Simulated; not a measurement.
Working through a rigid scan of one bond angle of CH5AsO2, SMILES C[As](O)O

Computed with an electronic-structure code through its Python package.

Interactive session:
```pycon
>>> import warnings
>>> import dft
>>> from ase import Atoms
>>> warnings.simplefilter("ignore", dft.DeckWarning)
>>> atoms = Atoms(["C", "As", "O", "O", "H", "H", "H", "H", "H"], positions=[
...     (-0.2264, 0.9014, -0.7238),
...     (0.8335, -0.0507, 0.5509),
...     (0.8481, -1.5377, -0.5371),
...     (-0.5602, -0.6493, 1.4661),
...     (-1.1093, 0.3007, -1.1058),
...     (-0.6861, 1.868, -0.2457),
...     (0.374, 1.2515, -1.5988),
...     (1.4296, -2.1906, -0.007),
...     (-0.8147, 0.0604, 2.1841),
... ])
>>> # relax first, so that the scan starts from a minimum
>>> first = (
...     dft.Crystal.molecule_from_ase(atoms).calculation()
...     .basis(gaussian="def2-SVP")
...     .functional("PBE0")
...     .relax(force_tolerance=0.02, max_steps=80)
... )
>>> atoms.positions = first.run(threads=1).report["positions_ang"]

>>> rows = []
>>> for angle in [90, 100, 110, 120, 135, 150, 165, 179]:
...     bent = atoms.copy()
...     bent.set_angle(1, 2, 7, angle, indices=[7])
...     calc = dft.Crystal.molecule_from_ase(bent).calculation().basis(gaussian="def2-SVP").functional("PBE0")
...     rows.append((angle, calc.run(threads=1).report["free_energy_ev"]))
...
>>> floor = min(e for _, e in rows)
>>> for angle, e in rows:
...     print(f"angle As1-O2-H7 = {angle:3d} deg   {1000 * (e - floor):9.1f} meV")
...
angle As1-O2-H7 =  90 deg       204.6 meV
angle As1-O2-H7 = 100 deg        42.6 meV
angle As1-O2-H7 = 110 deg         0.0 meV
angle As1-O2-H7 = 120 deg        50.3 meV
angle As1-O2-H7 = 135 deg       242.7 meV
angle As1-O2-H7 = 150 deg       490.5 meV
angle As1-O2-H7 = 165 deg       695.1 meV
angle As1-O2-H7 = 179 deg       774.7 meV
```

The scan is rigid, and the energies are electronic, in a modest basis. The zero is the lowest point of the grid, which needn't be the minimum. It ran for 62 s on 1 thread of Arm Neoverse V1, on a shared host, peak memory 0.29 GiB.

(Lines on the test bed's own set-up are left out of the output.)
